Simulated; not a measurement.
**Y2C3: from a guess to a relaxed structure**

The task: take a trial cell of Y2C3 to zero force and stress.

Method: DFT PBE, scalar-relativistic, plane waves, PAW.

## (1) The system as given

Symmetry: Fm-3m, No. 225, cubic system. Conventional cell: a = 9.228 Å, b = 9.228 Å, c = 9.228 Å, α = 90.00°, β = 90.00°, γ = 90.00°. Y (site symmetry -43m) is surrounded by 12 C at 3.27 Å. Around Y (site symmetry m-3m) lie 6 C at 2.09 Å. Y (site symmetry m-3m) has 6 C at 2.53 Å as nearest neighbours. Around C (site symmetry 4mm) lie 2 Y at 2.09 to 2.53 Å.

As a file:

```
CELL_PARAMETERS angstrom
0.00000 4.61388 4.61388
4.61388 0.00000 4.61388
4.61388 4.61388 0.00000
ATOMIC_POSITIONS crystal
Y 0.25000 0.25000 0.25000
Y 0.75000 0.75000 0.75000
Y 0.50000 0.50000 0.50000
Y 0.00000 0.00000 0.00000
C 0.72618 0.27382 0.27382
C 0.27382 0.72618 0.72618
C 0.27382 0.72618 0.27382
C 0.72618 0.27382 0.72618
C 0.27382 0.27382 0.72618
C 0.72618 0.72618 0.27382
```

The cell is invented: random cell by space group and Wyckoff sites (Fm-3m, No. 225). Lengths come from tabulated atomic sizes and are only a guess.

## (2) A first look at the guess

input.yaml reads:

```yaml
crystal:
  lattice:
    - [0.0, 4.6138761, 4.6138761]
    - [4.6138761, 0.0, 4.6138761]
    - [4.6138761, 4.6138761, 0.0]
  atoms:
    - { symbol: "Y", position: [0.25, 0.25, 0.25] }
    - { symbol: "Y", position: [0.75, 0.75, 0.75] }
    - { symbol: "Y", position: [0.5, 0.5, 0.5] }
    - { symbol: "Y", position: [0.0, 0.0, 0.0] }
    - { symbol: C, position: [0.7261805, 0.2738195, 0.2738195] }
    - { symbol: C, position: [0.2738195, 0.7261805, 0.7261805] }
    - { symbol: C, position: [0.2738195, 0.7261805, 0.2738195] }
    - { symbol: C, position: [0.7261805, 0.2738195, 0.7261805] }
    - { symbol: C, position: [0.2738195, 0.2738195, 0.7261805] }
    - { symbol: C, position: [0.7261805, 0.7261805, 0.2738195] }
basis:
  ecutwfc: 420
kpoints:
  mp_grid: { grid: [4, 4, 4] }
hamiltonian:
  xc: pbe
scf:
  occupations: { method: gaussian, width: 0.1 }
  lower_state_search: "off"
output:
  forces: true
  stress: true
  eigenvalues: true
```

On the command line:

```
> dft run input.yaml --threads 1 --pin off --max-ram 2560MiB --backend cpu --events-out ev --progress --plain --runs-dir out
```

The log of the run (excerpt; [...] marks lines left out):

```text
Warning: RAYON_NUM_THREADS=1 ignored (pool sized by the plan → 1); use --threads N
[...]
Pseudopotentials: kind: paw
Pseudopotential: Y, paw, valence charge 11, recommended cutoff 420 eV (normal), Y.paw
Pseudopotential: C, paw, valence charge 4, recommended cutoff 420 eV (normal), C.paw
Functional definition: PBE
[...]
Crystal: 10 atoms, lattice volume = 196.439 Å³
Basis set: ecut = 420 eV, 3839 PW (Γ), exchange–correlation on 90×90×90 points (8 copies of the dense FFT grid, shifted against one another)
Bands: 44, of which v1, the nominal top of the filled ones, is band 34 counted from 1 (33 counted from 0)
Symmetry: 48 space group operations
Space group: Fm-3m (ITA 225), of the structure as read, at distance tolerance 5.8e-5 Å
[...]
Entropy (-TS):   -0.039815 eV (-3.982 meV/atom)
Fermi energy:    7.096672 eV
[...]
--- Forces (eV/Å), atoms counted from 1 ---
  atom   1  Y     -0.00000000    -0.00000000    -0.00000000
  atom   2  Y     -0.00000000     0.00000000     0.00000000
  atom   3  Y      0.00000000    -0.00000000    -0.00000000
  atom   4  Y     -0.00000000     0.00000000     0.00000000
  atom   5  C     -3.14919223    -0.00000000     0.00000000
  atom   6  C      3.14919223     0.00000000     0.00000000
  atom   7  C      0.00000000    -3.14919223     0.00000000
  atom   8  C     -0.00000000     3.14919223     0.00000000
[...]
--- Stress (GPa, compression-positive) ---
       -8.089614      -0.000000       0.000000
        0.000000      -8.089614      -0.000000
        0.000000      -0.000000      -8.089614
  P = ⅓ Tr σ = -8.0896 GPa (-80.896 kbar)
--- Band table (eV; the first three rows and the last of 8) ---
[...]
```

Wall time 3 s (1 thread of Arm Neoverse V2, shared host); peak memory 0.41 GiB.

Read-out: pressure -8.1 GPa, largest force 3.15 eV/Å, gap on this mesh none (metal). A guess like this is first relaxed loosely on the coarse mesh.

## (3) Spin check on a coarse mesh

input.yaml reads:

```yaml
crystal:
  lattice:
    - [0.0, 4.6138761, 4.6138761]
    - [4.6138761, 0.0, 4.6138761]
    - [4.6138761, 4.6138761, 0.0]
  atoms:
    - { symbol: "Y", position: [0.25, 0.25, 0.25] }
    - { symbol: "Y", position: [0.75, 0.75, 0.75] }
    - { symbol: "Y", position: [0.5, 0.5, 0.5] }
    - { symbol: "Y", position: [0.0, 0.0, 0.0] }
    - { symbol: C, position: [0.7261805, 0.2738195, 0.2738195], spin: 1.0 }
    - { symbol: C, position: [0.2738195, 0.7261805, 0.7261805], spin: 1.0 }
    - { symbol: C, position: [0.2738195, 0.7261805, 0.2738195], spin: 1.0 }
    - { symbol: C, position: [0.7261805, 0.2738195, 0.7261805], spin: 1.0 }
    - { symbol: C, position: [0.2738195, 0.2738195, 0.7261805], spin: 1.0 }
    - { symbol: C, position: [0.7261805, 0.7261805, 0.2738195], spin: 1.0 }
basis:
  ecutwfc: 420
kpoints:
  mp_grid: { grid: [4, 4, 4] }
hamiltonian:
  xc: pbe
scf:
  occupations: { method: gaussian, width: 0.1 }
  lower_state_search: "off"
output:
  forces: true
  stress: true
  eigenvalues: true
  populations: true
magnetization:
  spin_polarized: true
```

On the command line:

```
> dft run input.yaml --threads 1 --pin off --max-ram 2560MiB --backend cpu --events-out ev --progress --plain --runs-dir out
```

The log of the run (excerpt; [...] marks lines left out):

```text
[...]
SCF converged after 17 iterations
Magnetization: 0.0000 μB (34.0000 up, 34.0000 down)
Absolute magnetization: 0.0000 μB (∫|ρ↑−ρ↓|, with the PAW one-centre terms)
Spin contamination: 0.0000 ħ² per cell (⟨S²⟩ above its minimum at these occupations)
[...]
Free energy (F): -16881.461425 eV
[...]
E sigma→0 (E₀):  -16881.441517 eV
Entropy (-TS):   -0.039815 eV (-3.982 meV/atom)
Fermi energy:    7.096669 eV
[...]
--- Löwdin populations: 10 sites ---
  site symbol       q [e]    m [muB]
     0      Y      9.8156     0.0000
     1      Y      9.8156     0.0000
     2      Y     11.0525    -0.0000
     3      Y     10.4428     0.0000
     4      C      4.4471     0.0000
     5      C      4.4471     0.0000
     6      C      4.4471     0.0000
     7      C      4.4471     0.0000
     8      C      4.4471     0.0000
     9      C      4.4471     0.0000
  spilling = 0.002804 (of n_electrons = 68.000000)
```

It took 14 s on 1 thread of Arm Neoverse V2, shared host; peak memory 0.5 GiB.

By site:

| atom | Löwdin electrons |
| --- | --- |
| Y1 | 9.82 |
| Y2 | 9.82 |
| Y3 | 11.05 |
| Y4 | 10.44 |
| C5 | 4.45 |
| C6 | 4.45 |
| C7 | 4.45 |
| C8 | 4.45 |
| C9 | 4.45 |
| C10 | 4.45 |

The Löwdin counts miss 0.19 of the 68 electrons, which the atomic orbitals do not span, so they are no charges.

The same cell is solved with trial moments on C. The largest site moment that stays is 0.00 μB and the cell's total 0.00 μB. The workflow keeps spin only above 0.25 μB on a site, so the next run goes without spin.

(Part 1 of 3 ends here.)
